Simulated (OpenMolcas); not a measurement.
# Re⁵⁺ among point charges: CASSCF and CASPT2 levels and susceptibility

Aim: the splitting of the states of Re⁵⁺ in the field of 5 point charges, its lowest levels with spin-orbit coupling and its magnetic susceptibility.

Program: OpenMolcas 26.06. Level of theory: state-averaged CASSCF and CASPT2, spin-orbit coupling by RASSI with atomic mean-field integrals. These are calculated values, not measurements, unless marked.

### Step 1. Starting point

* Species: Re⁵⁺ (rhenium, Z = 75, 70 electrons)
* Basis: ANO-RCC-VDZP [7s6p4d2f1g], 68 functions
* Scalar Hamiltonian: DKH2, point nucleus
* Inactive shells: 1s 2s 2p 3s 3p 3d 4s 4p 4d 4f 5s 5p
* Active space: 2 electrons in 5 orbitals (5d)
* Some configurations of this space: 5d2
* Orbitals: optimised for each spin and parity, averaged over all roots

The outer shells:

5d2
```
5d [↑ ][↑ ][  ][  ][  ]
```

The ion sits among 5 point charges of -2 e arranged as a square pyramid (C4v), 2.1 Å from the ion.

The work runs as a chain of OpenMolcas steps in one folder; each step below is one input file. Labels, J, g values, rates, χT and fits are worked out afterwards by a script from the matrices that RASSI stores.

### Step 2. One- and two-electron integrals

File a.inp:

```
&GATEWAY
Coord
1

Re 0.0 0.0 0.0
Basis=ANO-RCC-VDZP
Group=NoSym
NoMove
AngMom=0.0 0.0 0.0
AMFI
XField
5 Angstrom 0
2.100000 0.000000 0.000000 -2.000000
0.000000 2.100000 0.000000 -2.000000
-2.100000 0.000000 0.000000 -2.000000
0.000000 -2.100000 0.000000 -2.000000
0.000000 0.000000 2.100000 -2.000000
&SEWARD
```

The run is started by

```bash
OMP_NUM_THREADS=1 MOLCAS_MEM=1689 MOLCAS_PROJECT=a pymolcas a.inp > a.log
```

What it wrote:

```text
Basis set label: RE.ANO-RCC...7S6P4D2F1G.

      Electronic valence basis set:
      ------------------
      Associated Effective Charge  75.000000 au
      Associated Actual Charge     75.000000 au
      Nuclear Model: Point charge

      Shell  nPrim  nBasis  Cartesian Spherical Contaminant
         s      24       7        X
         p      21       6        X
         d      15       4                 X
         f      11       2                 X
         g       4       1                 X
                  Relativistic Douglas-Kroll-Hess integrals:
                    - DKH order of Hamiltonian: 2
                    - DKH order of Properties : 0
                  Atomic mean-field integrals
```

### Step 3. CASSCF: triplets, 10 roots

File a.inp:

```
&RASSCF
FileOrb=start.orb
Symmetry=1
Spin=3
nActEl=2 0 0
Inactive=34
Ras2=5
CIRoot=10 10 1
SDav=10
CIMx=300
Iter=120 100
PrWF=0.3
OrbListing=Nothing
MaxOrb=0
>>> COPY $Project.JobIph JOB001
```

start.orb holds the contracted functions of the basis, ordered by shell, or the orbitals of the step before.

What it wrote, shortened:

```text
[...]
      Number of active orbitals                  5
[...]
      Spin quantum number                      1.0
[...]
      Active orbitals                            5
[...]
      Number of CSFs                            10
      Number of root(s) required                10
[...]
      Convergence after 10 iterations
[...]
      Natural orbitals and occupation numbers for root  1
      sym 1:  -0.000000   0.974245   0.025755   0.974245   0.025755
      Natural orbitals and occupation numbers for root  2
      sym 1:  -0.000000   0.079558   0.079558   0.920442   0.920442
      Natural orbitals and occupation numbers for root  3
      sym 1:  -0.000000   0.920442   0.920442   0.079558   0.079558
::    RASSCF root number  1 Total energy: -16684.07566304
::    RASSCF root number  2 Total energy: -16684.06624764
::    RASSCF root number  3 Total energy: -16684.06624764
[...]
::    RASSCF root number  7 Total energy: -16684.01213124
::    RASSCF root number  8 Total energy: -16683.98675067
::    RASSCF root number  9 Total energy: -16683.98675067
::    RASSCF root number 10 Total energy: -16683.92727314
```

### Step 4. Reference wave functions, singlets, 15 roots

File a.inp:

```
&RASSCF
FileOrb=start.orb
Symmetry=1
Spin=1
nActEl=2 0 0
Inactive=34
Ras2=5
CIRoot=15 15 1
SDav=15
CIMx=300
Iter=120 100
PrWF=0.3
OrbListing=Nothing
MaxOrb=0
>>> COPY $Project.JobIph JOB002
```

The run is started by

```bash
OMP_NUM_THREADS=1 MOLCAS_MEM=1689 MOLCAS_PROJECT=a pymolcas a.inp > a.log
```

What it wrote, shortened:

```text
[...]
      Number of active orbitals                  5
[...]
      Spin quantum number                      0.0
[...]
      Active orbitals                            5
[...]
      Number of CSFs                            15
      Number of root(s) required                15
[...]
      Convergence after  7 iterations
[...]
      Natural orbitals and occupation numbers for root  1
      sym 1:  -0.000000   0.740871   0.259129   0.740871   0.259129
      Natural orbitals and occupation numbers for root  2
      sym 1:   0.067731   0.932269   0.067731   0.932269  -0.000000
      Natural orbitals and occupation numbers for root  3
      sym 1:   0.991411   0.991411  -0.000000   0.008589   0.008589
::    RASSCF root number  1 Total energy: -16684.02732075
::    RASSCF root number  2 Total energy: -16684.02192846
::    RASSCF root number  3 Total energy: -16684.00716856
[...]
::    RASSCF root number 12 Total energy: -16683.94082724
::    RASSCF root number 13 Total energy: -16683.90846736
::    RASSCF root number 14 Total energy: -16683.89862565
::    RASSCF root number 15 Total energy: -16683.81186829
```

### Step 5. State interaction with spin-orbit coupling

File a.inp:

```
&RASSI
NrOfJobIphs=2 10 15
1 2 3 4 5 6 7 8 9 10
1 2 3 4 5 6 7 8 9 10 11 12 13 14 15
IphNames
JOB001
JOB002
EJob
SpinOrbit
DIPRint=1.0
SOCoupling=1000.0
Subsets=2
Property=9
'ANGMOM' 1 'ANGMOM' 2 'ANGMOM' 3 'MLTPL  1' 1 'MLTPL  1' 2 'MLTPL  1' 3
'AMFI' 1 'AMFI' 2 'AMFI' 3
SOProperty=3
'ANGMOM' 1 'ANGMOM' 2 'ANGMOM' 3
```

The run is started by

```bash
OMP_NUM_THREADS=1 MOLCAS_MEM=1689 MOLCAS_PROJECT=a pymolcas a.inp > a.log
```

What it wrote, shortened:

```text
SPIN-FREE ENERGIES:
  (Shifted by EMIN (a.u.) =     -16684.0756630443)
 SF State       Relative EMIN(au)   Rel lowest level(eV)    D:o, cm**(-1)      L_eff
     1             0.0000000000        0.0000000000              0.0000         2.8
     2             0.0094154000        0.2562060871           2066.4415         2.8
     3             0.0094154000        0.2562060871           2066.4415         2.8
     4             0.0250131082        0.6806413483           5489.7427         3.0
     5             0.0397392694        1.0813606097           8721.7615         2.7
     6             0.0397392694        1.0813606097           8721.7615         2.7
    11             0.0483422924        1.3154607906          10609.9068         2.2
    12             0.0537345809        1.4621924360          11793.3773         2.7
     7             0.0635318010        1.7287883764          13943.6186         3.0
    13             0.0684944826        1.8638298222          15032.8013         3.5
[...]
Eigenvalues of complex Hamiltonian:
   -----------------------------------
  (Shifted by EMIN (a.u.) =     -16684.0756630443)
 SO State       Relative EMIN(au)   Rel lowest level(eV)    D:o, cm**(-1)     J-value
     1            -0.0402513000        0.0000000000              0.0000         1.8
     2            -0.0304023823        0.2680027025           2161.5876         1.9
     3            -0.0304023823        0.2680027023           2161.5876         1.9
     4            -0.0251834772        0.4100163458           3307.0049         1.2
     5            -0.0146887004        0.6955937700           5610.3421         1.0
     6             0.0003636974        1.1051903813           8913.9616         2.7
     7             0.0066930360        1.2774204577          10303.0908         2.7
     8             0.0066930360        1.2774204576          10303.0908         2.7
     9             0.0084518465        1.3252801296          10689.1051         2.4
    10             0.0218604604        1.6901471035          13631.9557         3.6
    11             0.0234828350        1.7342941646          13988.0258         2.0
[...]
```

Time for these steps: 10 s (1 thread of Arm Neoverse N1, shared host).

Spin-free states:

```tsv
state	degeneracy	E (cm-1)	free-ion L (%)
triplet	1	0	F (91)
triplet	2	2066	F (89)
triplet	1	5490	F (100)
triplet	2	8722	F (80)
singlet	1	10610	D (90)
singlet	1	11793	D (68)
triplet	1	13944	F (100)
singlet	2	15033	G (73)
singlet	1	15415	G (97)
singlet	1	19123	G (90)
triplet	2	19514	P (68)
singlet	2	19526	D (53)
singlet	1	19933	D (84)
singlet	1	26667	G (68)
singlet	2	29593	G (80)
triplet	1	32568	P (91)
singlet	1	36695	G (79)
singlet	1	38855	G (100)
singlet	1	57896	S (71)
```

With spin-orbit coupling:

```json
{"E (cm-1)": "0.0", "Degeneracy": "1", "2S+1": "3", "g": ""}
{"E (cm-1)": "2162", "Degeneracy": "2", "2S+1": "3", "g": "0.00 0.00 2.24"}
{"E (cm-1)": "3307", "Degeneracy": "1", "2S+1": "3", "g": ""}
{"E (cm-1)": "5610", "Degeneracy": "1", "2S+1": "3", "g": ""}
{"E (cm-1)": "8914", "Degeneracy": "1", "2S+1": "3", "g": ""}
{"E (cm-1)": "10303", "Degeneracy": "2", "2S+1": "3", "g": "0.00 0.00 1.08"}
{"E (cm-1)": "10689", "Degeneracy": "1", "2S+1": "3", "g": ""}
{"E (cm-1)": "13632", "Degeneracy": "1", "2S+1": "3", "g": ""}
{"E (cm-1)": "13988", "Degeneracy": "1", "2S+1": "3", "g": ""}
{"E (cm-1)": "14780", "Degeneracy": "2", "2S+1": "3", "g": "0.00 0.00 1.35"}
{"E (cm-1)": "16405", "Degeneracy": "2", "2S+1": "3", "g": "0.00 0.00 4.79"}
{"E (cm-1)": "16439", "Degeneracy": "1", "2S+1": "3", "g": ""}
{"E (cm-1)": "18602", "Degeneracy": "1", "2S+1": "3", "g": ""}
{"E (cm-1)": "20860", "Degeneracy": "1", "2S+1": "3", "g": ""}
{"E (cm-1)": "21368", "Degeneracy": "1", "2S+1": "3", "g": ""}
{"E (cm-1)": "22404", "Degeneracy": "1", "2S+1": "3", "g": ""}
{"E (cm-1)": "22937", "Degeneracy": "2", "2S+1": "3", "g": "0.00 0.00 2.89"}
{"E (cm-1)": "24459", "Degeneracy": "1", "2S+1": "1", "g": ""}
{"E (cm-1)": "24730", "Degeneracy": "2", "2S+1": "1", "g": "0.00 0.00 1.07"}
{"E (cm-1)": "24905", "Degeneracy": "1", "2S+1": "1", "g": ""}
{"E (cm-1)": "27398", "Degeneracy": "2", "2S+1": "1", "g": "0.00 0.00 0.38"}
{"E (cm-1)": "28037", "Degeneracy": "1", "2S+1": "3", "g": ""}
{"E (cm-1)": "28061", "Degeneracy": "1", "2S+1": "3", "g": ""}
{"E (cm-1)": "28386", "Degeneracy": "1", "2S+1": "3", "g": ""}
```

Principal g values are given for doublets only; a zero marks a field direction without first-order Zeeman splitting.

Powder χT (cm³ K/mol): 0.00 at 2 K, 0.00 at 5 K, 0.00 at 10 K, 0.00 at 20 K, 0.01 at 50 K, 0.01 at 100 K, 0.02 at 150 K, 0.03 at 200 K, 0.03 at 250 K, 0.04 at 300 K.

Orbitals of the lowest block (energies include the constant potential of the surroundings):

```tsv
shell	space	energy (hartree)	mean occupation	⟨r²⟩ (bohr²)
1s	inactive	-2642.6335	2.000	0.000416
2s	inactive	-463.5432	2.000	0.00679
2p	inactive	-406.1912	6.000	0.00563
3s	inactive	-109.4483	2.000	0.0443
3p	inactive	-92.1217	6.000	0.0450
3d	inactive	-71.6169	10.000	0.0377
4s	inactive	-23.8571	2.000	0.220
4p	inactive	-18.0402	6.000	0.248
4d	inactive	-10.4292	10.000	0.290
4f	inactive	-1.9575	14.000	0.401
5s	inactive	-3.3923	2.000	1.21
5p	inactive	-1.7536	6.000	1.57
5d	RAS2		2.000	2.86
```

### Step 6. CASPT2: IPEA 0.25, imaginary shift 0.1 (closed shells correlated: 4f 5s 5p)

File a.inp:

```
>>> COPY JOB001 $Project.JobIph
&CASPT2
Multistate=10 1 2 3 4 5 6 7 8 9 10
NoMult
Frozen=23
IPEA=0.25
Imaginary=0.1
MaxIter=60
WThr=0.0 0.3 0.05
PrWF=0.5
NoMix
>>> COPY JOB002 $Project.JobIph
&CASPT2
Multistate=15 1 2 3 4 5 6 7 8 9 10 11 12 13 14 15
NoMult
Frozen=23
IPEA=0.25
Imaginary=0.1
MaxIter=60
WThr=0.0 0.3 0.05
PrWF=0.5
NoMix
```

What it wrote:

```text
Orbital specifications:
      -----------------------

      Symmetry species                           1
                                                 a
      Frozen orbitals                           23
      Inactive orbitals                         11
      Active orbitals                            5
      Secondary orbitals                        29
      Deleted orbitals                           0
      Number of basis functions                 68
Type of calculation                        SS-CASPT2
      Fock operator                              state-specific
      IPEA shift                                 0.25
      Real shift                                 0.00
      Imaginary shift                            0.10
      The input orbitals will be transformed to quasi-canonical
Reference energy:      -16684.0756630443
      E2 (Non-variational):      -0.7068291951
      Shift correction:          -0.0000867953
      E2 (Variational):          -0.7069159904
      Total energy:          -16684.7825790347
      Residual norm:              0.0000003756
      Reference weight:           0.93625
      Contributions to the CASPT2 correlation energy
      Active & Virtual Only:         -0.0026083765
      One Inactive Excited:          -0.0857665954
      Two Inactive Excited:          -0.6184542232
Reference energy:      -16684.0662476442
      E2 (Non-variational):      -0.7081504437
      Shift correction:          -0.0000891907
      E2 (Variational):          -0.7082396344
      Total energy:          -16684.7744872786
      Residual norm:              0.0000008491
      Reference weight:           0.93579
      Contributions to the CASPT2 correlation energy
      Active & Virtual Only:         -0.0028575306
      One Inactive Excited:          -0.0858908579
      Two Inactive Excited:          -0.6194020551
::    CASPT2 Root  1     Total energy: -16684.78257903
::    CASPT2 Root  2     Total energy: -16684.77448728
::    CASPT2 Root  3     Total energy: -16684.77448727
::    CASPT2 Root  4     Total energy: -16684.75779588
::    CASPT2 Root  5     Total energy: -16684.74575021
::    CASPT2 Root  6     Total energy: -16684.74575021
::    CASPT2 Root  7     Total energy: -16684.71908614
::    CASPT2 Root  8     Total energy: -16684.69889121
::    CASPT2 Root  9     Total energy: -16684.69889123
::    CASPT2 Root 10     Total energy: -16684.64030962
Orbital specifications:
      -----------------------

      Symmetry species                           1
                                                 a
      Frozen orbitals                           23
      Inactive orbitals                         11
      Active orbitals                            5
      Secondary orbitals                        29
      Deleted orbitals                           0
      Number of basis functions                 68
Type of calculation                        SS-CASPT2
      Fock operator                              state-specific
      IPEA shift                                 0.25
      Real shift                                 0.00
      Imaginary shift                            0.10
      The input orbitals will be transformed to quasi-canonical
Reference energy:      -16684.0273207519
      E2 (Non-variational):      -0.7146048865
      Shift correction:          -0.0001489207
      E2 (Variational):          -0.7147538071
      Total energy:          -16684.7420745590
      Residual norm:              0.0000000623
      Reference weight:           0.93185
      Contributions to the CASPT2 correlation energy
      Active & Virtual Only:         -0.0074874105
      One Inactive Excited:          -0.0843862316
      Two Inactive Excited:          -0.6227312443
Reference energy:      -16684.0219284634
      E2 (Non-variational):      -0.7124851325
      Shift correction:          -0.0001060510
      E2 (Variational):          -0.7125911834
      Total energy:          -16684.7345196468
      Residual norm:              0.0000005927
      Reference weight:           0.93398
      Contributions to the CASPT2 correlation energy
      Active & Virtual Only:         -0.0062612610
      One Inactive Excited:          -0.0847752586
      Two Inactive Excited:          -0.6214486129
::    CASPT2 Root  1     Total energy: -16684.74207456
::    CASPT2 Root  2     Total energy: -16684.73451965
::    CASPT2 Root  3     Total energy: -16684.72070887
::    CASPT2 Root  4     Total energy: -16684.72070887
::    CASPT2 Root  5     Total energy: -16684.71891425
::    CASPT2 Root  6     Total energy: -16684.70210752
::    CASPT2 Root  7     Total energy: -16684.70072597
::    CASPT2 Root  8     Total energy: -16684.70072595
::    CASPT2 Root  9     Total energy: -16684.70547324
::    CASPT2 Root 10     Total energy: -16684.66710285
::    CASPT2 Root 11     Total energy: -16684.65344648
::    CASPT2 Root 12     Total energy: -16684.65344649
::    CASPT2 Root 13     Total energy: -16684.62383128
::    CASPT2 Root 14     Total energy: -16684.61011878
::    CASPT2 Root 15     Total energy: -16684.53312926
```

Time for this run: 13 s (1 thread of Arm Neoverse N1, shared host).

SS-CASPT2: lowest energy less the reference's lowest, -0.7069 hartree; reference weights 0.923 to 0.936.

Spin-free states:

```tsv
state	degeneracy	E (cm-1)	free-ion L (%)
triplet	1	0	F (91)
triplet	2	1776	F (89)
triplet	1	5439	F (100)
triplet	2	8083	F (80)
singlet	1	8890	D (90)
singlet	1	10548	D (68)
singlet	2	13579	G (73)
triplet	1	13935	F (100)
singlet	1	13973	G (97)
singlet	1	16923	D (84)
singlet	1	17661	G (90)
singlet	2	17965	D (53)
triplet	2	18367	P (68)
singlet	1	25344	G (68)
singlet	2	28341	G (80)
triplet	1	31225	P (91)
singlet	1	34841	G (79)
singlet	1	37851	G (100)
singlet	1	54748	S (71)
```

With spin-orbit coupling:

| E (cm-1) | Degeneracy | 2S+1 | g |
| --- | --- | --- | --- |
| 0 | 1 | 3 |  |
| 2280 | 2 | 3 | 0.00 0.00 2.22 |
| 3200 | 1 | 3 |  |
| 5070 | 1 | 3 |  |
| 8960 | 1 | 3 |  |
| 10580 | 2 | 3 | 0.00 0.00 1.08 |
| 10700 | 1 | 3 |  |
| 13590 | 1 | 3 |  |
| 13780 | 1 | 3 |  |
| 14620 | 2 | 3 | 0.00 0.00 1.40 |
| 16220 | 2 | 3 | 0.00 0.00 4.75 |
| 16350 | 1 | 3 |  |
| 17970 | 1 | 3 |  |
| 20480 | 1 | 3 |  |
| 20900 | 1 | 3 |  |
| 21910 | 1 | 3 |  |
| 22630 | 2 | 3 | 0.00 0.00 1.40 |
| 23660 | 1 | 1 |  |
| 23910 | 1 | 1 |  |
| 23960 | 2 | 1 | 0.00 0.00 1.89 |
| 26850 | 2 | 1 | 0.00 0.00 0.25 |
| 26890 | 1 | 1 |  |
| 27340 | 1 | 3 |  |
| 27680 | 1 | 3 |  |

Powder χT (cm³ K/mol): 0.00 at 2 K, 0.00 at 5 K, 0.00 at 10 K, 0.00 at 20 K, 0.01 at 50 K, 0.01 at 100 K, 0.02 at 150 K, 0.03 at 200 K, 0.03 at 250 K, 0.04 at 300 K.

### Step 7. The methods side by side

A. CASSCF
B. SS-CASPT2, IPEA 0.25, imaginary shift 0.1 (closed shells correlated: 4f 5s 5p)

```tsv
method	ground state	first state of that spin (cm-1)	first gap with spin-orbit (cm-1)	χT at 300 K
A	triplet	triplet 2066	2161.6	0.04
B	triplet	triplet 1776	2283.4	0.04
```

### Step 8. Summary of results

```
                                            quantity                                                                           value
                                              method  SS-CASPT2, IPEA 0.25, imaginary shift 0.1 (closed shells correlated: 4f 5s 5p)
                              spin-free ground state                                             triplet, 1-fold in its orbital part
first state of the same spin within the active space                                                            triplet at 1780 cm⁻¹
                                        lowest level                                                                          1-fold
                                          next level                                                                     2283.4 cm⁻¹
                                         χT at 300 K                                                                  0.04 cm³ K/mol
                           effective moment at 300 K                                                                         0.55 μB
```

Cost by method:

```tsv
method	time of its own steps	time with the reference
A. CASSCF	10 s	10 s
B. SS-CASPT2, IPEA 0.25, imaginary shift 0.1, +4f 5s 5p	13 s	23 s
```

Times are of one thread on a shared host.

**Reading.** The spin-free ground state (triplet) comes to 91 % from free-ion F terms and keeps the highest spin of the shell. χT at 300 K is 0.04, against 1.00 cm³ K/mol for the spin alone, so spin-orbit coupling lowers it. The field of point charges can differ much from that of real complexes. Point charges carry no covalency, so the field is a model and not that of real ligands.
